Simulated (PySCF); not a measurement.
# CH3···Zn···CH4N: magnetic exchange

Wanted: magnetic exchange for CH3···Zn···CH4N.

Computed with PySCF 2.14.0 and routines of our own; the level stands in each step. Atoms count from 0.

## (1) The system as given

11 atoms, charge 0, high-spin multiplicity 3; geometry from: GFN2-xTB fragments, placed rigidly.

The system (radical pair across a spacer): CH3···Zn···CH4N. The radical centres are 6.93 Å apart, edge to face; the spin sites are atoms 0, 1, 2, 3 (1 unpaired) and atoms 4, 5, 6, 7, 8, 9 (1 unpaired).

## (2) Magnetic exchange: CASSCF and SC-NEVPT2/def2-SVP (2,2)

The job: settings as JSON, then the geometry in Å.

```
{"job": {"kind": "cas", "basis": "def2-SVP", "active": "magnetic", "zfs": true}, "charge": 0, "high_spin_multiplicity": 3, "spin_sites": [[[0, 1, 2, 3], 1], [[4, 5, 6, 7, 8, 9], 1]]}
C     -0.034700    -0.059900    -4.457900
H      0.617200    -0.905000    -4.458100
H      0.371300     0.927300    -4.458100
H     -1.092700    -0.201800    -4.458100
C     -0.034700    -0.059900     2.472100
N      0.131700     0.228300     3.825400
H      0.842600    -0.387200     1.947100
H     -0.756600     0.535400     1.946100
H     -0.731800     0.411500     4.317700
H      0.722300    -0.428700     4.316500
Zn    -0.034700    -0.059900    -0.992900
```

Level: CASSCF and SC-NEVPT2/def2-SVP spin states, gas phase.

Run with:

```sh
OMP_NUM_THREADS=1 python exch_run.py task.json out
```

This one command runs all jobs of the session in turn.

The program printed:

```text
start orbitals: natural orbitals of the high-spin HF determinant (converged)
active space: 2 electrons in 2 orbitals, 27 closed; orbitals optimised for multiplicities 3 1
macro   0  E = -1911.6027090507  dE =  0.000e+00  |g| = 2.051e-02
macro   1  E = -1911.6028363193  dE = -1.273e-04  |g| = 9.617e-03
macro   2  E = -1911.6028682604  dE = -3.194e-05  |g| = 3.474e-03
macro   3  E = -1911.6028711864  dE = -2.926e-06  |g| = 1.698e-03
macro   4  E = -1911.6028719659  dE = -7.795e-07  |g| = 6.101e-04
macro   5  E = -1911.6028720701  dE = -1.042e-07  |g| = 3.323e-04
macro   6  E = -1911.6028720909  dE = -2.083e-08  |g| = 9.887e-05
CASSCF converged, mean energy = -1911.6028720909
2S+1 = 3  root 0  E(CAS) = -1911.60288487  E(NEVPT2) = -1912.39052594  occupations 1.000 1.000
2S+1 = 1  root 0  E(CAS) = -1911.60285931  E(NEVPT2) = -1912.39048102  occupations 1.007 0.993
2S+1 = 1  root 1  E(CAS) = -1911.21195307  E(NEVPT2) = -1912.20211713  occupations 2.000 0.000
2S+1 = 1  root 2  E(CAS) = -1911.10933292  E(NEVPT2) = -1912.34230148  occupations 2.000 0.000
D(spin-spin) = -0.0089 cm-1, E/D = 0.018
D(spin-orbit) = 0.0001 cm-1, D(total) = -0.0089 cm-1, E/D = 0.021
```

It took 5.2 s on 1 thread of Arm Neoverse V2, shared host; peak memory 0.29 GiB.

Key values:

| quantity | value |
| --- | --- |
| J (CASSCF) | 3 cm⁻¹ |
| J (NEVPT2) | 5 cm⁻¹ |
| low less high spin (NEVPT2) | 0.0 kcal/mol |
| diradical index y0 | 0.99 |
| zero-field D | -0.009 cm⁻¹ |

Mulliken spin populations of the high-spin state:

| atom | value (e) |
| --- | --- |
| C0 | 0.97 |
| H1 | 0.01 |
| H2 | 0.01 |
| H3 | 0.01 |
| C4 | 0.87 |
| N5 | 0.10 |
| H6 | 0.01 |
| H7 | 0.01 |
| H8 | 0.00 |
| H9 | 0.00 |
| Zn10 | 0.01 |

## (3) Magnetic exchange: HF/def2-SVP

The job, as its differences from that of step 2:

```diff
@@ -1,2 +1,2 @@
-{"job": {"kind": "cas", "basis": "def2-SVP", "active": "magnetic", "zfs": true}, "charge": 0, "high_spin_multiplicity": 3, "spin_sites": [[[0, 1, 2, 3], 1], [[4, 5, 6, 7, 8, 9], 1]]}
+{"job": {"kind": "bs", "xc": "HF", "basis": "def2-SVP", "rks": true}, "charge": 0, "high_spin_multiplicity": 3, "spin_sites": [[[0, 1, 2, 3], 1], [[4, 5, 6, 7, 8, 9], 1]]}
 C     -0.034700    -0.059900    -4.457900
```

With the program's defaults for keys left out, this is: HF/def2-SVP high-spin, broken-symmetry and restricted single points, gas phase.

The program printed:

```text
high-spin state, multiplicity 3
final grid: 84056 points
cycle   1  E = -1911.5588832154  dE = -5.301e-01  |g| = 2.398e-01  |ddm| = 2.032e+00
cycle   2  E = -1911.6034459550  dE = -4.456e-02  |g| = 7.986e-02  |ddm| = 3.292e-01
cycle   3  E = -1911.6091680642  dE = -5.722e-03  |g| = 4.081e-02  |ddm| = 1.156e-01
cycle   4  E = -1911.6105031120  dE = -1.335e-03  |g| = 1.759e-02  |ddm| = 5.190e-02
cycle   5  E = -1911.6110013233  dE = -4.982e-04  |g| = 9.287e-03  |ddm| = 3.340e-02
cycle   6  E = -1911.6112005900  dE = -1.993e-04  |g| = 3.617e-03  |ddm| = 2.635e-02
cycle   7  E = -1911.6112302176  dE = -2.963e-05  |g| = 1.546e-03  |ddm| = 1.014e-02
cycle   8  E = -1911.6112350980  dE = -4.880e-06  |g| = 6.844e-04  |ddm| = 4.301e-03
cycle   9  E = -1911.6112362661  dE = -1.168e-06  |g| = 3.674e-04  |ddm| = 2.106e-03
cycle  10  E = -1911.6112368432  dE = -5.771e-07  |g| = 2.148e-04  |ddm| = 1.740e-03
cycle  11  E = -1911.6112371525  dE = -3.093e-07  |g| = 1.185e-04  |ddm| = 1.543e-03
cycle  12  E = -1911.6112372649  dE = -1.124e-07  |g| = 7.086e-05  |ddm| = 9.827e-04
cycle  13  E = -1911.6112373053  dE = -4.047e-08  |g| = 4.077e-05  |ddm| = 6.345e-04
cycle  14  E = -1911.6112373174  dE = -1.207e-08  |g| = 2.057e-05  |ddm| = 4.014e-04
cycle  15  E = -1911.6112373192  dE = -1.790e-09  |g| = 9.007e-06  |ddm| = 1.579e-04
converged SCF energy = -1911.6112373192

broken-symmetry state, M_S = 0, start: spins of the second site flipped
final grid: 84056 points
cycle   1  E = -1911.6095195434  dE = -6.813e-03  |g| = 3.362e-02  |ddm| = 1.214e-01
cycle   2  E = -1911.6105860024  dE = -1.066e-03  |g| = 1.664e-02  |ddm| = 4.618e-02
cycle   3  E = -1911.6110225187  dE = -4.365e-04  |g| = 6.394e-03  |ddm| = 3.735e-02
cycle   4  E = -1911.6111152892  dE = -9.277e-05  |g| = 2.162e-03  |ddm| = 2.019e-02
cycle   5  E = -1911.6111271290  dE = -1.184e-05  |g| = 9.979e-04  |ddm| = 6.778e-03
cycle   6  E = -1911.6111324090  dE = -5.280e-06  |g| = 6.134e-04  |ddm| = 5.441e-03
cycle   7  E = -1911.6111346999  dE = -2.291e-06  |g| = 4.417e-04  |ddm| = 3.470e-03
cycle   8  E = -1911.6111365586  dE = -1.859e-06  |g| = 2.155e-04  |ddm| = 4.682e-03
cycle   9  E = -1911.6111369892  dE = -4.307e-07  |g| = 7.927e-05  |ddm| = 2.853e-03
cycle  10  E = -1911.6111370126  dE = -2.337e-08  |g| = 3.480e-05  |ddm| = 6.122e-04
cycle  11  E = -1911.6111370152  dE = -2.640e-09  |g| = 1.236e-05  |ddm| = 1.898e-04
converged SCF energy = -1911.6111370152

<S^2> high spin = 2.0268, broken symmetry = 1.0243
E(HS) - E(BS) = -22.01 cm-1
J_noodleman = 22.01 cm-1
J_unprojected = 11.01 cm-1
J_yamaguchi = 21.96 cm-1

restricted closed-shell singlet
final grid: 84056 points
cycle   1  E = -1910.6470767928  dE =  5.650e-01  |g| = 1.322e+00  |ddm| = 2.475e+00
cycle   2  E = -1910.4749623812  dE =  1.721e-01  |g| = 1.691e+00  |ddm| = 3.007e+00
cycle   3  E = -1911.2390146276  dE = -7.641e-01  |g| = 6.038e-01  |ddm| = 1.231e+00
cycle   4  E = -1911.0499922497  dE =  1.890e-01  |g| = 7.945e-01  |ddm| = 2.361e+00
cycle   5  E = -1911.3847600923  dE = -3.348e-01  |g| = 2.312e-01  |ddm| = 2.057e+00
cycle   6  E = -1911.4218486031  dE = -3.709e-02  |g| = 3.715e-02  |ddm| = 6.487e-01
cycle   7  E = -1911.4244573119  dE = -2.609e-03  |g| = 2.195e-02  |ddm| = 2.290e-01
cycle   8  E = -1911.4250787390  dE = -6.214e-04  |g| = 3.275e-02  |ddm| = 1.587e-01
cycle   9  E = -1911.4252716220  dE = -1.929e-04  |g| = 3.485e-02  |ddm| = 9.251e-02
cycle  10  E = -1911.4253565013  dE = -8.488e-05  |g| = 3.324e-02  |ddm| = 3.355e-02
cycle  11  E = -1911.4253838461  dE = -2.734e-05  |g| = 3.245e-02  |ddm| = 8.308e-03
cycle  12  E = -1911.4253799671  dE =  3.879e-06  |g| = 3.263e-02  |ddm| = 1.465e-03
cycle  13  E = -1911.4256144228  dE = -2.345e-04  |g| = 2.127e-02  |ddm| = 2.461e-02
cycle  14  E = -1911.4257749827  dE = -1.606e-04  |g| = 4.738e-03  |ddm| = 3.199e-02
cycle  15  E = -1911.4257799383  dE = -4.956e-06  |g| = 3.609e-03  |ddm| = 6.936e-03
cycle  16  E = -1911.4257851447  dE = -5.206e-06  |g| = 5.242e-04  |ddm| = 8.710e-03
cycle  17  E = -1911.4257853264  dE = -1.817e-07  |g| = 1.136e-04  |ddm| = 2.380e-03
cycle  18  E = -1911.4257853347  dE = -8.292e-09  |g| = 4.216e-05  |ddm| = 4.994e-04
converged SCF energy = -1911.4257853347
```

It took 3.3 s on 1 thread of Arm Neoverse V2, shared host; peak memory 0.29 GiB.

From this job:

| quantity | value |
| --- | --- |
| J (Yamaguchi) | 22 cm⁻¹ |
| low less high spin, projected | 0.1 kcal/mol |
| closed shell less high spin (no spin gap: the broken-symmetry state lies far lower) | 116.4 kcal/mol |

## (4) Magnetic exchange: TPSSh/def2-SVP

The job, as its differences from that of step 3:

```diff
@@ -1,2 +1,2 @@
-{"job": {"kind": "bs", "xc": "HF", "basis": "def2-SVP", "rks": true}, "charge": 0, "high_spin_multiplicity": 3, "spin_sites": [[[0, 1, 2, 3], 1], [[4, 5, 6, 7, 8, 9], 1]]}
+{"job": {"kind": "bs", "xc": "TPSSh", "grid": 2, "basis": "def2-SVP", "rks": true}, "charge": 0, "high_spin_multiplicity": 3, "spin_sites": [[[0, 1, 2, 3], 1], [[4, 5, 6, 7, 8, 9], 1]]}
 C     -0.034700    -0.059900    -4.457900
```

With the program's defaults for keys left out, this is: TPSSh/def2-SVP high-spin, broken-symmetry and restricted single points, gas phase.

The program printed:

```text
high-spin state, multiplicity 3
final grid: 84056 points
cycle   1  E = -1914.0555420234  dE = -9.907e-03  |g| = 1.940e-01  |ddm| = 4.383e-01
cycle   2  E = -1914.0467971595  dE =  8.745e-03  |g| = 2.671e-01  |ddm| = 2.824e-01
cycle   3  E = -1914.0650851175  dE = -1.829e-02  |g| = 9.025e-03  |ddm| = 1.771e-01
cycle   4  E = -1914.0651184089  dE = -3.329e-05  |g| = 3.913e-03  |ddm| = 1.088e-02
cycle   5  E = -1914.0651296796  dE = -1.127e-05  |g| = 1.630e-03  |ddm| = 6.739e-03
cycle   6  E = -1914.0651308806  dE = -1.201e-06  |g| = 9.352e-04  |ddm| = 2.419e-03
cycle   7  E = -1914.0651313318  dE = -4.512e-07  |g| = 1.613e-04  |ddm| = 9.639e-04
cycle   8  E = -1914.0651313520  dE = -2.012e-08  |g| = 6.761e-05  |ddm| = 3.316e-04
cycle   9  E = -1914.0651313544  dE = -2.472e-09  |g| = 2.011e-05  |ddm| = 1.002e-04
converged SCF energy = -1914.0651313544

broken-symmetry state, M_S = 0, start: spins of the second site flipped
final grid: 84056 points
cycle   1  E = -1914.0648504938  dE = -3.390e-03  |g| = 1.249e-02  |ddm| = 9.719e-02
cycle   2  E = -1914.0650450726  dE = -1.946e-04  |g| = 5.645e-03  |ddm| = 2.358e-02
cycle   3  E = -1914.0650636250  dE = -1.855e-05  |g| = 6.794e-03  |ddm| = 1.256e-02
cycle   4  E = -1914.0650871633  dE = -2.354e-05  |g| = 7.949e-04  |ddm| = 6.367e-03
cycle   5  E = -1914.0650878949  dE = -7.316e-07  |g| = 4.176e-04  |ddm| = 2.291e-03
cycle   6  E = -1914.0650880140  dE = -1.191e-07  |g| = 9.733e-05  |ddm| = 6.559e-04
cycle   7  E = -1914.0650880259  dE = -1.192e-08  |g| = 3.266e-05  |ddm| = 2.376e-04
cycle   8  E = -1914.0650880297  dE = -3.773e-09  |g| = 2.091e-05  |ddm| = 1.841e-04
converged SCF energy = -1914.0650880297

<S^2> high spin = 2.0104, broken symmetry = 1.0096
E(HS) - E(BS) = -9.51 cm-1
J_noodleman = 9.51 cm-1
J_unprojected = 4.75 cm-1
J_yamaguchi = 9.50 cm-1

restricted closed-shell singlet
final grid: 84056 points
cycle   1  E = -1903.4252950883  dE =  1.029e+01  |g| = 2.717e+00  |ddm| = 1.194e+01
cycle   2  E = -1743.5649733289  dE =  1.599e+02  |g| = 1.719e+01  |ddm| = 5.752e+01
cycle   3  E = -1835.0729830724  dE = -9.151e+01  |g| = 7.704e+00  |ddm| = 4.409e+01
cycle   4  E = -1843.5760039647  dE = -8.503e+00  |g| = 7.317e+00  |ddm| = 8.969e+00
cycle   5  E = -1844.3503478748  dE = -7.743e-01  |g| = 7.233e+00  |ddm| = 9.740e-01
cycle   6  E = -1863.2935790282  dE = -1.894e+01  |g| = 7.064e+00  |ddm| = 8.094e+00
cycle   7  E = -1845.6876092255  dE =  1.761e+01  |g| = 7.059e+00  |ddm| = 8.475e+00
cycle   8  E = -1865.1587061302  dE = -1.947e+01  |g| = 6.548e+00  |ddm| = 8.617e+00
cycle   9  E = -1891.9771343498  dE = -2.682e+01  |g| = 5.189e+00  |ddm| = 7.547e+00
cycle  10  E = -1770.0726679008  dE =  1.219e+02  |g| = 1.157e+01  |ddm| = 2.188e+01
cycle  11  E = -1883.9226893847  dE = -1.139e+02  |g| = 6.570e+00  |ddm| = 1.669e+01
cycle  12  E = -1903.9007866550  dE = -1.998e+01  |g| = 2.275e+00  |ddm| = 1.229e+01
cycle  13  E = -1859.8471301564  dE =  4.405e+01  |g| = 7.198e+00  |ddm| = 1.785e+01
cycle  14  E = -1860.0367399290  dE = -1.896e-01  |g| = 7.140e+00  |ddm| = 4.456e-01
cycle  15  E = -1843.1585713848  dE =  1.688e+01  |g| = 7.453e+00  |ddm| = 9.498e+00
cycle  16  E = -1859.8461523726  dE = -1.669e+01  |g| = 7.188e+00  |ddm| = 9.485e+00
cycle  17  E = -1843.2937030586  dE =  1.655e+01  |g| = 7.421e+00  |ddm| = 9.366e+00
cycle  18  E = -1839.8106284427  dE =  3.483e+00  |g| = 7.592e+00  |ddm| = 3.236e+00
cycle  19  E = -1839.4884867867  dE =  3.221e-01  |g| = 7.602e+00  |ddm| = 3.907e-01
cycle  20  E = -1840.2295116398  dE = -7.410e-01  |g| = 7.571e+00  |ddm| = 7.275e-01
cycle  21  E = -1735.4360504156  dE =  1.048e+02  |g| = 1.540e+01  |ddm| = 2.859e+01
cycle  22  E = -1874.9869774081  dE = -1.396e+02  |g| = 7.383e+00  |ddm| = 1.920e+01
cycle  23  E = -1897.0632352615  dE = -2.208e+01  |g| = 2.180e+00  |ddm| = 2.542e+01
cycle  24  E = -1743.5776918514  dE =  1.535e+02  |g| = 1.785e+01  |ddm| = 6.546e+01
cycle  25  E = -1756.9797121256  dE = -1.340e+01  |g| = 1.981e+01  |ddm| = 1.853e+01
cycle  26  E = -1738.0250946152  dE =  1.895e+01  |g| = 1.691e+01  |ddm| = 2.735e+01
cycle  27  E = -1745.5781407069  dE = -7.553e+00  |g| = 1.788e+01  |ddm| = 1.789e+01
cycle  28  E = -1732.4963487394  dE =  1.308e+01  |g| = 1.451e+01  |ddm| = 3.428e+01
cycle  29  E = -1788.6835183827  dE = -5.619e+01  |g| = 1.179e+01  |ddm| = 6.283e+01
cycle  30  E = -1729.6556711893  dE =  5.903e+01  |g| = 1.463e+01  |ddm| = 6.454e+01
cycle  31  E = -1728.9661489859  dE =  6.895e-01  |g| = 1.426e+01  |ddm| = 2.212e+00
cycle  32  E = -1814.5713629157  dE = -8.561e+01  |g| = 1.058e+01  |ddm| = 8.545e+01
cycle  33  E = -1871.5728918971  dE = -5.700e+01  |g| = 7.142e+00  |ddm| = 2.609e+01
cycle  34  E = -1824.1645327378  dE =  4.741e+01  |g| = 9.076e+00  |ddm| = 2.668e+01
cycle  35  E = -1911.8773307183  dE = -8.771e+01  |g| = 3.106e+00  |ddm| = 1.288e+01
SCF not converged, last energy = -1911.8773307183
restart with level shift 0.3
final grid: 84056 points
cycle   1  E = -1912.9736245561  dE =  7.395e-01  |g| = 1.484e+00  |ddm| = 2.348e+00
cycle   2  E = -1908.7392214558  dE =  4.234e+00  |g| = 2.903e+00  |ddm| = 9.914e+00
cycle   3  E = -1913.3406177422  dE = -4.601e+00  |g| = 1.220e+00  |ddm| = 9.458e+00
cycle   4  E = -1913.6801933173  dE = -3.396e-01  |g| = 7.002e-01  |ddm| = 6.650e-01
cycle   5  E = -1913.7876985225  dE = -1.075e-01  |g| = 4.611e-01  |ddm| = 3.775e-01
cycle   6  E = -1913.8621150533  dE = -7.442e-02  |g| = 2.407e-01  |ddm| = 5.597e-01
cycle   7  E = -1913.9785750177  dE = -1.165e-01  |g| = 1.617e-01  |ddm| = 1.089e+00
cycle   8  E = -1913.9287971431  dE =  4.978e-02  |g| = 4.965e-01  |ddm| = 7.226e-01
cycle   9  E = -1913.7392464262  dE =  1.896e-01  |g| = 8.122e-01  |ddm| = 5.896e-01
cycle  10  E = -1913.5676197930  dE =  1.716e-01  |g| = 9.209e-01  |ddm| = 4.285e-01
...
cycle  60  E = -1914.0002943613  dE = -3.391e-02  |g| = 1.776e-01  |ddm| = 5.091e-01
cycle  61  E = -1913.9739595030  dE =  2.633e-02  |g| = 3.220e-01  |ddm| = 3.150e-01
cycle  62  E = -1913.9253604730  dE =  4.860e-02  |g| = 4.467e-01  |ddm| = 2.686e-01
cycle  63  E = -1913.8801998206  dE =  4.516e-02  |g| = 5.152e-01  |ddm| = 2.093e-01
cycle  64  E = -1913.8728447273  dE =  7.355e-03  |g| = 4.990e-01  |ddm| = 1.155e-01
cycle  65  E = -1913.8750710271  dE = -2.226e-03  |g| = 4.758e-01  |ddm| = 8.370e-02
cycle  66  E = -1913.8615670694  dE =  1.350e-02  |g| = 4.910e-01  |ddm| = 6.539e-02
cycle  67  E = -1913.8595346921  dE =  2.032e-03  |g| = 4.833e-01  |ddm| = 4.283e-02
cycle  68  E = -1913.8860634457  dE = -2.653e-02  |g| = 4.245e-01  |ddm| = 1.069e-01
cycle  69  E = -1913.9055153199  dE = -1.945e-02  |g| = 3.908e-01  |ddm| = 8.974e-02
cycle  70  E = -1913.9923550885  dE = -8.684e-02  |g| = 1.675e-01  |ddm| = 5.009e-01
SCF not converged, last energy = -1913.9923550885
```

Wall time 78 s (1 thread of Arm Neoverse V2, shared host); peak memory 0.5 GiB.

The closed-shell SCF did not converge, so its energy is left aside; the high-spin and broken-symmetry states did.

Key values:

| quantity | value |
| --- | --- |
| J (Yamaguchi) | 10 cm⁻¹ |
| low less high spin, projected | 0.1 kcal/mol |

(Continued in part 2 of 2.)
